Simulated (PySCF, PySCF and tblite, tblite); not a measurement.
# C8H17+: a path driven as a shift of bonds, and NMR exchange, part 2 of 2

PySCF and tblite. Atoms count from 0. Earlier steps stand in the parts before.

## 9. Shieldings, saddle of leg 1: BP86/pcSseg-1 in chloroform

The job: settings as JSON, then the geometry in Å.

```
{"job": {"kind": "nmr", "xc": "BP86", "basis": "pcSseg-1", "solvent": "chloroform", "pop": false}, "charge": 1, "multiplicity": 1}
C     -2.104429     1.047457     0.487387
C     -1.031710     0.037315    -0.047102
C     -1.647802    -1.352584    -0.172081
C     -0.588148     0.574104    -1.292836
C      0.091927     0.058842     1.082074
C      1.511359    -0.148841     0.571707
C      2.100859     1.120677    -0.008750
C      1.626605    -1.267596    -0.438564
H     -1.718677     2.060347     0.554183
H     -2.969283     1.040946    -0.169920
H     -2.412745     0.717056     1.475424
H     -0.933821    -2.085658    -0.534861
H     -2.021827    -1.692402     0.789741
H     -2.484305    -1.330999    -0.866709
H     -0.695135     0.026718    -2.219318
H     -0.356642     1.624676    -1.382234
H     -0.195009    -0.735566     1.770506
H      0.050786     1.005508     1.618693
H      2.093324    -0.423204     1.463847
H      1.605461     1.328079    -0.963867
H      3.160797     1.002060    -0.219372
H      1.972217     1.976179     0.648923
H      2.649466    -1.385800    -0.787221
H      1.016354    -0.976232    -1.308926
H      1.280378    -2.221080    -0.050722
```

Standard output:

```text
coarse grid: 19232 points
cycle   1  E = -314.5605670244  dE =  5.684e-01  |g| = 6.782e-01  |ddm| = 4.192e+00
cycle   2  E = -313.9537271108  dE =  6.068e-01  |g| = 1.532e+00  |ddm| = 1.887e+00
cycle   3  E = -314.6493224624  dE = -6.956e-01  |g| = 3.809e-01  |ddm| = 1.564e+00
cycle   4  E = -314.6920410584  dE = -4.272e-02  |g| = 6.582e-02  |ddm| = 3.857e-01
cycle   5  E = -314.6926568541  dE = -6.158e-04  |g| = 4.400e-02  |ddm| = 9.399e-02
cycle   6  E = -314.6931347485  dE = -4.779e-04  |g| = 1.240e-02  |ddm| = 4.545e-02
cycle   7  E = -314.6931719743  dE = -3.723e-05  |g| = 3.474e-03  |ddm| = 1.265e-02
cycle   8  E = -314.6931752994  dE = -3.325e-06  |g| = 1.141e-03  |ddm| = 3.799e-03
final grid: 180992 points
cycle   9  E = -314.7639477647  dE = -1.671e-04  |g| = 9.543e-03  |ddm| = 8.102e-02
cycle  10  E = -314.7639237923  dE =  2.397e-05  |g| = 1.331e-02  |ddm| = 1.797e-02
cycle  11  E = -314.7639704229  dE = -4.663e-05  |g| = 1.042e-03  |ddm| = 1.136e-02
cycle  12  E = -314.7639706849  dE = -2.620e-07  |g| = 4.875e-04  |ddm| = 1.715e-03
cycle  13  E = -314.7639706935  dE = -8.632e-09  |g| = 2.027e-04  |ddm| = 5.437e-04
cycle  14  E = -314.7639707036  dE = -1.008e-08  |g| = 8.429e-05  |ddm| = 2.376e-04
cycle  15  E = -314.7639707056  dE = -2.020e-09  |g| = 1.461e-05  |ddm| = 8.585e-05
cycle  16  E = -314.7639707057  dE = -5.252e-11  |g| = 5.670e-06  |ddm| = 1.795e-05
converged SCF energy = -314.7639707057

GIAO shielding tensors (ppm)
atom      isotropic    diamagn.    paramagn.     s11        s22        s33       span
  0 C      146.786     245.767     -98.982     98.855    155.709    185.792     86.937
  1 C       93.807     254.930    -161.123     32.996     85.013    163.413    130.417
  2 C      151.257     247.861     -96.604    131.165    140.318    182.288     51.123
  3 C     -106.578     257.207    -363.786   -321.353   -139.241    140.859    462.212
  4 C       49.780     252.838    -203.058    -49.973     54.610    144.703    194.676
  5 C      123.804     252.623    -128.819    103.269    111.588    156.554     53.285
  6 C      123.840     252.826    -128.986     76.379    131.775    163.368     86.989
  7 C      113.206     253.638    -140.432     49.783    130.035    159.800    110.017
  8 H       29.987      30.207      -0.220     25.280     28.156     36.523     11.243
  9 H       29.448      28.753       0.695     24.972     27.139     36.233     11.261
 10 H       28.762      29.620      -0.857     25.489     26.962     33.836      8.347
 11 H       29.593      31.915      -2.322     24.991     30.158     33.629      8.638
 12 H       30.062      31.035      -0.972     26.549     28.327     35.312      8.763
 13 H       29.804      30.169      -0.365     26.169     26.914     36.329     10.160
 14 H       19.691      31.340     -11.649      8.625     24.470     25.978     17.353
 15 H       19.611      32.209     -12.598      6.964     24.520     27.348     20.384
 16 H       26.245      34.375      -8.130     21.187     27.622     29.926      8.740
 17 H       26.376      34.876      -8.500     21.111     28.091     29.926      8.815
 18 H       29.300      30.985      -1.685     25.606     26.722     35.572      9.966
 19 H       32.855      33.378      -0.523     31.065     32.637     34.862      3.797
 20 H       28.969      29.699      -0.730     25.373     26.270     35.265      9.891
 21 H       29.372      31.594      -2.222     25.985     26.516     35.615      9.630
 22 H       28.496      30.192      -1.696     24.896     26.385     34.207      9.311
 23 H       33.571      34.461      -0.890     31.340     34.211     35.162      3.822
 24 H       28.583      32.132      -3.549     24.596     26.961     34.192      9.597
```

It took 32 s on 1 thread of Arm Neoverse V2, shared host; peak memory 1 GiB.

This run: HOMO -9.10 eV, LUMO -6.41 eV.

## 10. Shieldings, end: BP86/pcSseg-1 in chloroform

The job: settings as JSON, then the geometry in Å.

```
{"job": {"kind": "nmr", "xc": "BP86", "basis": "pcSseg-1", "solvent": "chloroform", "pop": false}, "charge": 1, "multiplicity": 1}
C     -2.174001     0.913240     0.916671
C     -0.958889     0.231263     0.246733
C     -1.408652    -1.111097    -0.331126
C     -0.460393     1.150618    -0.822807
C      0.136529     0.084444     1.330146
C      1.532566    -0.174867     0.730749
C      1.800755     0.831456    -0.333247
C      1.792383    -1.607919     0.273643
H     -1.906351     1.866349     1.364527
H     -2.963260     1.080202     0.189478
H     -2.561404     0.263170     1.695447
H     -0.667026    -1.548714    -0.991011
H     -1.614303    -1.819237     0.465643
H     -2.325136    -0.980998    -0.901288
H     -0.812907     0.937898    -1.830699
H     -0.526987     2.208826    -0.584165
H     -0.130172    -0.717973     2.015600
H      0.174673     1.010084     1.906947
H      2.232395     0.039020     1.551188
H      0.739609     0.941762    -0.936618
H      2.477169     0.518824    -1.126604
H      2.013027     1.837565     0.016348
H      2.861819    -1.775870     0.173416
H      1.333119    -1.826913    -0.685189
H      1.413792    -2.316424     1.003692
```

Standard output:

```text
coarse grid: 19232 points
cycle   1  E = -314.6158067953  dE =  6.042e-01  |g| = 6.121e-01  |ddm| = 4.212e+00
cycle   2  E = -314.4106932837  dE =  2.051e-01  |g| = 1.040e+00  |ddm| = 1.472e+00
cycle   3  E = -314.7035008465  dE = -2.928e-01  |g| = 2.237e-01  |ddm| = 1.108e+00
cycle   4  E = -314.7164102911  dE = -1.291e-02  |g| = 3.653e-02  |ddm| = 2.123e-01
cycle   5  E = -314.7166728498  dE = -2.626e-04  |g| = 1.600e-02  |ddm| = 4.341e-02
cycle   6  E = -314.7167190985  dE = -4.625e-05  |g| = 8.081e-03  |ddm| = 1.889e-02
cycle   7  E = -314.7167370026  dE = -1.790e-05  |g| = 1.646e-03  |ddm| = 7.696e-03
cycle   8  E = -314.7167377034  dE = -7.007e-07  |g| = 5.025e-04  |ddm| = 1.810e-03
final grid: 180992 points
cycle   9  E = -314.7839933298  dE = -1.269e-04  |g| = 8.130e-03  |ddm| = 6.423e-02
cycle  10  E = -314.7839675848  dE =  2.575e-05  |g| = 1.273e-02  |ddm| = 1.874e-02
cycle  11  E = -314.7840103172  dE = -4.273e-05  |g| = 1.249e-03  |ddm| = 1.204e-02
cycle  12  E = -314.7840106094  dE = -2.921e-07  |g| = 4.184e-04  |ddm| = 1.482e-03
cycle  13  E = -314.7840106607  dE = -5.138e-08  |g| = 8.427e-05  |ddm| = 4.352e-04
cycle  14  E = -314.7840106623  dE = -1.575e-09  |g| = 3.491e-05  |ddm| = 1.149e-04
cycle  15  E = -314.7840106626  dE = -3.012e-10  |g| = 4.458e-06  |ddm| = 3.077e-05
converged SCF energy = -314.7840106626

GIAO shielding tensors (ppm)
atom      isotropic    diamagn.    paramagn.     s11        s22        s33       span
  0 C      155.789     245.904     -90.116    115.027    158.904    193.435     78.407
  1 C      134.872     251.240    -116.368    115.198    135.818    153.600     38.401
  2 C      152.000     249.339     -97.339    131.848    143.596    180.557     48.709
  3 C       26.495     255.821    -229.325   -104.726     39.740    144.471    249.198
  4 C       84.909     252.573    -167.663     -7.706    112.767    149.667    157.374
  5 C      133.894     253.553    -119.659    116.818    129.336    155.528     38.710
  6 C       23.270     254.437    -231.166   -116.320     36.375    149.756    266.077
  7 C      158.523     249.267     -90.743    138.187    155.306    182.078     43.891
  8 H       30.883      30.477       0.407     26.087     28.340     38.223     12.137
  9 H       29.970      29.527       0.443     25.789     27.632     36.489     10.699
 10 H       29.721      29.781      -0.060     25.869     27.725     35.569      9.701
 11 H       30.033      32.910      -2.876     25.375     30.068     34.657      9.281
 12 H       30.406      32.156      -1.750     27.022     28.037     36.159      9.137
 13 H       30.233      31.400      -1.167     26.138     27.976     36.585     10.446
 14 H       24.484      31.161      -6.677     18.879     25.296     29.276     10.397
 15 H       24.975      31.976      -7.001     18.555     27.440     28.929     10.373
 16 H       28.111      34.185      -6.073     23.027     28.545     32.761      9.734
 17 H       27.480      34.438      -6.959     22.241     29.625     30.572      8.331
 18 H       28.546      30.229      -1.683     23.090     27.134     35.413     12.324
 19 H       43.253      37.398       5.855     39.087     42.847     47.825      8.737
 20 H       24.315      29.382      -5.067     18.234     24.987     29.725     11.491
 21 H       24.404      30.096      -5.693     18.274     24.956     29.982     11.708
 22 H       30.039      28.595       1.444     25.627     27.169     37.321     11.694
 23 H       30.206      32.216      -2.009     26.024     30.478     34.117      8.093
 24 H       30.396      30.752      -0.356     25.993     28.711     36.484     10.491
```

Wall time 30 s (1 thread of Arm Neoverse V2, shared host); peak memory 0.96 GiB.

Key values: HOMO -8.94 eV, LUMO -5.37 eV.

## 11. The path in numbers

The job: settings as JSON, then the geometry in Å.

```
{"job": {"smiles": "C[C+](C)CCC(C)C", "charge": 1, "mult": 1, "motion": "shift", "what": "1,2-shift in a cation", "atoms": [4, 3, 1], "drives": [{"terms": [["d", [4, 3], 1], ["d", [4, 1], -1]], "neg": true, "n": 14}], "study": "path", "level": {"kind": "nmr", "xc": "BP86", "basis": "pcSseg-1", "solvent": "chloroform"}, "fields": [60, 360, 700], "first": 1, "seed": 363, "kind": "path"}, "charge": 1, "multiplicity": 1}
C     -2.461278     1.192612     0.796311
C     -1.852531     0.026492     0.174564
C     -2.600445    -1.221662     0.104173
C     -0.503188     0.084654    -0.329060
C      0.411480    -0.167888     0.925342
C      1.897221    -0.087183     0.551957
C      2.312548     1.303785     0.092580
C      2.310870    -1.149331    -0.458245
H     -1.803748     2.057188     0.832830
H     -3.364111     1.459277     0.236027
H     -2.831902     0.955576     1.797051
H     -1.956818    -2.091012     0.244668
H     -3.451418    -1.257044     0.779800
H     -2.983488    -1.324670    -0.918664
H     -0.283278    -0.694970    -1.056803
H     -0.237724     1.071175    -0.709459
H      0.191189    -1.156265     1.328968
H      0.191039     0.578280     1.688480
H      2.413799    -0.299002     1.497471
H      1.913133     1.534171    -0.893092
H      3.395300     1.357502     0.020488
H      1.986105     2.065633     0.796417
H      3.394557    -1.186238    -0.526640
H      1.932238    -0.922028    -1.452364
H      1.961536    -2.134878    -0.159749
```

Standard output:

```text
stationary points (kcal/mol above the start)
  n  kind          group   xTB      DFT    lowest mode
  0  minimum      C1       0.00     0.00      27.9
  1  saddle       C1      31.87    33.18    -251.5
  2  minimum      C1      12.17    21.02      60.6

GFN2-xTB energies: T/K, barrier G, reaction G (kcal/mol), k forward, k back (1/s)
 150.00    32.06    13.74      6e-35   6.22e-15
 200.00    32.39    14.04   1.69e-23   3.76e-08
 250.00    32.71    14.37   1.31e-16   0.000475
 298.15    33.02    14.68   3.86e-12      0.223
 350.00    33.35    15.02    1.1e-08       26.2
 400.00    33.65    15.34   3.44e-06        828
 500.00    34.22    15.97     0.0115   1.09e+05

BP86/pcSseg-1 + D3(BJ), IEF-PCM chloroform energies: T/K, barrier G, reaction G (kcal/mol), k forward, k back (1/s)
 150.00    33.37    22.58   7.47e-37   0.000591
 200.00    33.70    22.89   6.31e-25       6.43
 250.00    34.02    23.21   9.45e-18   1.83e+03
 298.15    34.33    23.52   4.25e-13   7.42e+04
 350.00    34.65    23.86   1.68e-09   1.33e+06
 400.00    34.96    24.18   6.64e-07   1.08e+07
 500.00    35.53    24.81    0.00307   2.15e+08
```

Barriers by level (kcal/mol; entropies in cal/(mol K)). Zero-point and thermal terms come from xTB in every row. ΔG‡ leaves symmetry out; the rate counts one path; effective ΔG‡, where given, is the barrier that would give that rate by Eyring's equation alone:

```csv
level,ΔE‡,with zero-point,ΔH‡,ΔS‡,ΔG‡ (298 K),ΔE of reaction,k at 298 K (1/s),effective ΔG‡
GFN2-xTB,31.87,31.37,30.40,-8.8,33.02,12.17,3.9e-12,33.02
"BP86/pcSseg-1 + D3(BJ), IEF-PCM chloroform",33.18,32.68,31.71,-8.8,34.33,21.02,4.3e-13,34.33
```

Sites that the driver pairs across this motion, and where their lines would merge (no couplings; faster rotations or exchange between molecules can average them sooner):

```csv
nucleus,sites: shielding (ppm),proton frequency (MHz),spread (Hz),coalescence (K),lines at 298 K
$^{13}$C,C1: -146.8; C1 (end): 134.9,700,49588,not given,–
$^{13}$C,C6: 158.5; C6 (end): 23.3,700,23809,not given,–
$^{13}$C,C3: 114.5; C3 (end): 26.5,700,15486,not given,–
$^{1}$H,"H19, H20, H21: 30.35; H19 (end): 43.25; H20 (end): 24.32; H21 (end): 24.40",700,13257,not given,–
$^{13}$C,C4: 118.7; C4 (end): 84.9,700,5956,not given,–
$^{13}$C,C0: 132.2; C0 (end): 155.8,700,4158,not given,–
$^{13}$C,C2: 133.9; C2 (end): 152.0,700,3179,not given,–
$^{1}$H,H14: 27.72; H14 (end): 24.48,700,2264,not given,–
```

A dash: the driver gave no coalescence for this row (it judged the minor form too scarce).

Rows that set an atom against itself at the end compare its shielding in the two forms.

## 12. Summary of results

The summary covers parts 1 to 2.

| quantity | value |
| --- | --- |
| barrier (BP86/pcSseg-1 + D3(BJ), IEF-PCM chloroform) | ΔE‡ 33.2, ΔG‡(298 K) 34.3 kcal/mol |
| barrier (GFN2-xTB) | ΔE‡ 31.9 kcal/mol |
| rate at 298 K | 4.3e-13 s⁻¹ |
| end of the path | 21.0 kcal/mol from the start |
| stages that failed or stayed incomplete | 1 |

In words: DFT puts the top 33.2 kcal/mol above the start (xTB: 31.9); the rate from the DFT barrier is 4.3e-13 s⁻¹ at 298 K. An error of 1.4 kcal/mol changes that rate tenfold. It was not proven that each saddle links the two ends.
